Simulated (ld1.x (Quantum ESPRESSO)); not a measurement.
**Sm: generating and testing an RRKJ potential**

Do these settings give a usable potential? It is generated, then checked for transferability, scattering, ghosts and hardness.

Method: ld1.x (Quantum ESPRESSO) 7.5, LDA (PW92), scalar-relativistic.

## Step 1: Settings

Typed settings, in words:

* element: samarium (Sm, Z = 62)
* type: norm-conserving RRKJ (Kleinman–Bylander form)
* frozen core: [Kr] 4d10
* valence charge: 16
* reference configuration: 4f6 5s2 5p6 5d0 6s2 6p0
* partial waves: 5s (bound): rc 2.20 bohr; 5p (bound): rc 2.65 bohr; 5d (bound, empty): rc 3.05 bohr; 4f (bound): rc 1.55 bohr
* occupied shells without a wave: 6s
* local potential: all-electron potential smoothed inside 3.00 bohr (lloc = -1)
* core correction: not asked for

## Step 2: The generation run

The input, Sm.in:

```
 &input
   title='Sm', zed=62., rel=1, dft='PW', iswitch=3,
   config='[Xe] 4f6 5d0 6s2 6p0',
   nld=4, rlderiv=3.30, eminld=-5.0, emaxld=5.0, deld=0.02
 /
 &inputp
   pseudotype=2, tm=.false., lloc=-1, rcloc=3.00,
   nlcc=.false.,
   file_pseudopw='Sm.UPF', file_wfcaegen='ae.wfc', file_wfcncgen='nc.wfc', file_beta='beta', file_chi='chi'
 /
4
5S  1  0   2.00   0.00  2.20  2.20  0.0
5P  2  1   6.00   0.00  2.65  2.65  0.0
5D  3  2   0.00   0.00  3.05  3.05  0.0
4F  4  3   6.00   0.00  1.55  1.55  0.0
 &test
   configts(1)='4f6 5s2 5p6 5d0 6s2 6p0'
 /
```

Started as:

```
ld1.x < Sm.in > Sm.out
```

Output in Sm.out (without the banner and most projector matrices):

```text
     Program LD1 v.7.5
     --------------------------- All-electron run ----------------------------

     Sm
     scalar relativistic calculation

     atomic number is 62.00
     dft =PW   lsd =0 sic =0 latt =0  beta=0.20 tr2=1.0E-14
     Exchange-correlation= PW
                           (   1   4   0   0   0   0   0)
     mesh =1259 r(mesh) =  99.27220 a.u. xmin = -7.00 dx = 0.01250
     1 Ry =  13.60569312 eV, c = 137.03599908

     n l     nl                  e(Ry)          e(Ha)          e(eV)
     1 0     1S 1( 2.00)     -3427.6027     -1713.8014    -46634.9109
     2 0     2S 1( 2.00)      -560.1818      -280.0909     -7621.6614
     2 1     2P 1( 6.00)      -499.9238      -249.9619     -6801.8101
     3 0     3S 1( 2.00)      -122.6938       -61.3469     -1669.3342
     3 1     3P 1( 6.00)      -103.8567       -51.9284     -1413.0428
     4 0     4S 1( 2.00)       -24.3427       -12.1714      -331.1996
     4 1     4P 1( 6.00)       -18.1484        -9.0742      -246.9209
     3 2     3D 1(10.00)       -78.2968       -39.1484     -1065.2823
     5 0     5S 1( 2.00)        -3.1893        -1.5947       -43.3931
     5 1     5P 1( 6.00)        -1.7142        -0.8571       -23.3234
     4 2     4D 1(10.00)        -9.4573        -4.7287      -128.6736
     4 3     4F 1( 6.00)        -0.1960        -0.0980        -2.6673
     5 2     5D 1( 0.00)        -0.1347        -0.0674        -1.8328
     6 0     6S 1( 2.00)        -0.2735        -0.1368        -3.7214
     6 1     6P 1( 0.00)        -0.0922        -0.0461        -1.2550

     final scf error:  6.2E-15 reached in  29 iterations

     Etot =  -20839.994721 Ry,  -10419.997361 Ha, -283542.572859 eV

     Ekin =   22272.829290 Ry,   11136.414645 Ha,  303037.280301 eV
     Encl =  -50748.692257 Ry,  -25374.346129 Ha, -690471.133244 eV
     Eh   =    8091.892247 Ry,    4045.946123 Ha,  110095.802692 eV
     Exc  =    -456.024001 Ry,    -228.012000 Ha,   -6204.522608 eV

     normalization and overlap integrals

     s(1S/1S) =  1.000000  <r> =   0.0228  <r2> =    0.0007  r(max) =   0.0144
     s(2S/2S) =  1.000000  <r> =   0.0971  <r2> =    0.0111  r(max) =   0.0819
     s(2P/2P) =  1.000000  <r> =   0.0855  <r2> =    0.0089  r(max) =   0.0662
     s(3S/3S) =  1.000000  <r> =   0.2552  <r2> =    0.0744  r(max) =   0.2341
     s(3P/3P) =  1.000000  <r> =   0.2535  <r2> =    0.0745  r(max) =   0.2283
     s(4S/4S) =  1.000000  <r> =   0.5794  <r2> =    0.3791  r(max) =   0.5408
     s(4P/4P) =  1.000000  <r> =   0.6136  <r2> =    0.4284  r(max) =   0.5615
     s(3D/3D) =  1.000000  <r> =   0.2311  <r2> =    0.0628  r(max) =   0.1869
     s(5S/5S) =  1.000000  <r> =   1.4085  <r2> =    2.2350  r(max) =   1.2654
     s(5P/5P) =  1.000000  <r> =   1.6629  <r2> =    3.1514  r(max) =   1.4339
     s(4D/4D) =  1.000000  <r> =   0.6710  <r2> =    0.5229  r(max) =   0.5903
     s(4F/4F) =  1.000001  <r> =   1.0180  <r2> =    1.4665  r(max) =   0.6129
     s(5D/5D) =  1.000000  <r> =   3.2915  <r2> =   13.5869  r(max) =   2.1932
     s(6S/6S) =  1.000000  <r> =   4.2610  <r2> =   20.6451  r(max) =   3.6160
     s(6P/6P) =  1.000000  <r> =   5.9583  <r2> =   40.7716  r(max) =   4.9425

     ------------------------ End of All-electron run ------------------------

     --------------------- Generating NC pseudopotential ---------------------

      Generating local potential from pseudized AE potential:
      Matching radius rcloc =   3.0000

      Local pseudo, rcloc= 2.998 Estimated cut-off energy=     2.73 Ry

      Wfc   5S  rcut= 2.221  Estimated cut-off energy=       27.31 Ry
      This function has    0 nodes for 0 < r <    2.221

      Wfc   5P  rcut= 2.646  Estimated cut-off energy=       26.33 Ry
      This function has    0 nodes for 0 < r <    2.646

      Wfc   5D  rcut= 3.074  Estimated cut-off energy=       24.57 Ry
      This function has    0 nodes for 0 < r <    3.074

      Wfc   4F  rcut= 1.565  Estimated cut-off energy=      121.35 Ry
      This function has    0 nodes for 0 < r <    1.565

     ------------------- End of pseudopotential generation -------------------

     [... the all-electron block is printed once more ...]


     Computing logarithmic derivative in   3.29246
     Message from routine compute phi:
     negative determinant

      ld=  -0.176698 f2ae  0.070228 faenor  0.580097
     Computing logarithmic derivative in   3.29246
     Computing the partial wave expansion
     R is outside the sphere for l=    0 j= 0.00
     R is outside the sphere for l=    1 j= 0.00
     R is outside the sphere for l=    2 j= 0.00
     R is outside the sphere for l=    3 j= 0.00

     ---------------------- Testing the pseudopotential ----------------------

     Sm
     scalar relativistic calculation

     atomic number is 62.00   valence charge is 16.00
     dft =PW   lsd =0 sic =0 latt =0  beta=0.20 tr2=1.0E-14
     mesh =1259 r(mesh) =  99.27220 xmin = -7.00 dx = 0.01250

     n l     nl             e AE (Ry)        e PS (Ry)    De AE-PS (Ry)
     4 3     4F   1( 6.00)       -0.19604       -0.19604        0.00000
     1 0     5S   1( 2.00)       -3.18934       -3.18934       -0.00000
     2 1     5P   1( 6.00)       -1.71424       -1.71424       -0.00000
     3 2     5D   1( 0.00)       -0.13471       -0.13471        0.00000
     2 0     6S   1( 2.00)       -0.27352       -0.31440        0.04089  !
     3 1     6P   1( 0.00)       -0.09224       -0.09144       -0.00079

     eps = 3.4E-15  iter =  6

     Etot =  -20839.994721 Ry,  -10419.997361 Ha, -283542.572859 eV
     Etotps =  -160.187614 Ry,     -80.093807 Ha,   -2179.463513 eV

     Ekin =     125.640960 Ry,      62.820480 Ha,    1709.432351 eV
     Encl =    -318.160538 Ry,    -159.080269 Ha,   -4328.794646 eV
     Ehrt =     147.343761 Ry,      73.671880 Ha,    2004.713993 eV
     Ecxc =     -18.043689 Ry,      -9.021845 Ha,    -245.496897 eV
     Epseu=     -96.968107 Ry,     -48.484054 Ha,   -1319.318313 eV

     ---------------------- End of pseudopotential test ----------------------
```

It took 3.9 s on 1 thread of AMD EPYC 9R45, shared host. (Generation and the later configuration tests together.)

Partial waves on a coarse radial grid (AE all-electron, PS pseudo):

| r (bohr) | 5d AE | 5d PS | 5s AE | 5s PS |
| --- | --- | --- | --- | --- |
| 0.152 | 0.1476 | 0.0012 | 0.2783 | 0.1156 |
| 0.305 | -0.0589 | 0.0093 | -0.0882 | 0.2386 |
| 0.458 | -0.2205 | 0.0300 | -0.5352 | 0.3714 |
| 0.610 | -0.1958 | 0.0661 | -0.2535 | 0.5102 |
| 0.762 | -0.0726 | 0.1180 | 0.2563 | 0.6467 |
| 0.915 | 0.0758 | 0.1835 | 0.6727 | 0.7680 |
| 1.068 | 0.2123 | 0.2573 | 0.9105 | 0.8580 |
| 1.220 | 0.3238 | 0.3327 | 0.9944 | 0.9048 |
| 1.372 | 0.4094 | 0.4038 | 0.9750 | 0.9035 |
| 1.525 | 0.4723 | 0.4658 | 0.8955 | 0.8565 |
| 1.678 | 0.5156 | 0.5146 | 0.7880 | 0.7738 |
| 1.830 | 0.5432 | 0.5484 | 0.6738 | 0.6714 |
| 1.982 | 0.5588 | 0.5682 | 0.5641 | 0.5644 |
| 2.135 | 0.5654 | 0.5759 | 0.4641 | 0.4642 |
| 2.288 | 0.5649 | 0.5740 | 0.3773 | 0.3773 |
| 2.440 | 0.5594 | 0.5657 | 0.3042 | 0.3042 |
| 2.592 | 0.5502 | 0.5537 | 0.2434 | 0.2434 |
| 2.745 | 0.5382 | 0.5395 | 0.1933 | 0.1933 |
| 2.898 | 0.5244 | 0.5246 | 0.1528 | 0.1528 |
| 3.050 | 0.5094 | 0.5094 | 0.1204 | 0.1204 |
| 3.202 | 0.4937 | 0.4937 | 0.0946 | 0.0946 |
| 3.355 | 0.4773 | 0.4773 | 0.0740 | 0.0740 |
| 3.508 | 0.4607 | 0.4607 | 0.0578 | 0.0578 |
| 3.660 | 0.4441 | 0.4441 | 0.0451 | 0.0451 |
| 3.812 | 0.4275 | 0.4275 | 0.0351 | 0.0351 |
| 3.965 | 0.4109 | 0.4109 | 0.0273 | 0.0273 |

[end of part 1 of 2]
